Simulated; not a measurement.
# RhPb (P6/mmm): equation of state

Aim: the bulk modulus of RhPb (P6/mmm) from energies at several volumes around the relaxed one, with shape and atoms relaxed at each.

Computed with an electronic-structure code (DFT r²SCAN, scalar-relativistic, plane waves, PAW, unless a step's input says otherwise).

## Step 1: The structure to begin with

Symmetry: P6/mmm, No. 191, hexagonal system. The conventional cell has a = 5.703 Å, b = 5.703 Å, c = 4.462 Å, α = 90.00°, β = 90.00°, γ = 120.00°. Around Rh (site symmetry mmm) lie 6 Pb at 2.77 to 2.85 Å and 4 Rh at 2.85 Å. Around Pb (site symmetry -6m2) lie 6 Rh at 2.77 Å. Pb (site symmetry 6/mmm) has 6 Rh at 2.85 Å as nearest neighbours.

As a file:

```cif
data_structure
_symmetry_space_group_name_H-M 'P 1'
_symmetry_Int_Tables_number 1
_cell_length_a 5.7032
_cell_length_b 5.7032
_cell_length_c 4.4617
_cell_angle_alpha 90.000
_cell_angle_beta 90.000
_cell_angle_gamma 120.000
_cell_volume 125.68
loop_
_atom_site_label
_atom_site_type_symbol
_atom_site_fract_x
_atom_site_fract_y
_atom_site_fract_z
_atom_site_occupancy
Rh1 Rh 0.50000 0.00000 0.00000 1
Rh2 Rh 0.50000 0.50000 0.00000 1
Rh3 Rh 0.00000 0.50000 0.00000 1
Pb1 Pb 0.33333 0.66667 0.50000 1
Pb2 Pb 0.66667 0.33333 0.50000 1
Pb3 Pb 0.00000 0.00000 0.00000 1
```

This cell comes from an earlier session at r²SCAN: 20.947 Å³/atom at 0.01 GPa, on a 8×8×10 mesh.

Volume factors to run: 0.980, 1.020, 0.960, 1.040.

## Step 2: At 0.980 of the relaxed volume

Contents of input.yaml:

```yaml
crystal:
  lattice:
    - [5.6649317931, 0.0, 0.0]
    - [-2.8324658966, 4.9059748436, 0.0]
    - [0.0, 0.0, 4.4317102391]
  atoms:
    - { symbol: Rh, position: [0.5, 0.0, 0.0] }
    - { symbol: Rh, position: [0.5, 0.5, 0.0] }
    - { symbol: Rh, position: [0.0, 0.5, 0.0] }
    - { symbol: Pb, position: [0.3333333333, 0.6666666667, 0.5] }
    - { symbol: Pb, position: [0.6666666667, 0.3333333333, 0.5] }
    - { symbol: Pb, position: [0.0, 0.0, 0.0] }
basis:
  ecutwfc: 500
  ecutrho_ratio: 4
kpoints:
  mp_grid: { grid: [8, 8, 10] }
hamiltonian:
  xc: r2scan
scf:
  occupations: { method: gaussian, width: 0.05 }
output:
  forces: true
  stress: true
  eigenvalues: true
relax:
  f_tol: 0.01
  max_steps: 40
  cell: { stress_tol: 0.1, fix: [volume] }
```

Command:

```console
$ dft run input.yaml --threads 4 --pin off --max-ram 10240MiB --backend cpu --events-out ev --progress --plain --runs-dir out
```

After this run come: At 1.020 of the relaxed volume; At 0.960 of the relaxed volume; Volume × 1.040.

What does the calculation give? Wanted: V0; B0; B0′; scatter of the fit.

The runs gave:

| quantity | value |
| --- | --- |
| V0 | 20.949 Å³/atom |
| B0 | 124 GPa |
| B0′ | 5.3 |
| scatter of the fit | 0.000 meV/atom |

In words: The fitted minimum lies at 20.95 Å³/atom, and the bulk modulus is 124 GPa. One per cent of compression takes about 1.2 GPa. These are values at 0 K without zero-point motion. Spin–orbit coupling is left out, though the cell holds Pb; in elements this heavy it can shift levels and gaps by tenths of an eV.

Wall-clock times with 6 atoms in the input, where recorded: r2SCAN fixed-volume relaxation (4 runs), 29 to 32 s each; r2SCAN single point, 76 s. They ran on 4 threads of Arm Neoverse V1. This isn't a like-for-like benchmark. The hosts were shared, and the program was a development build.
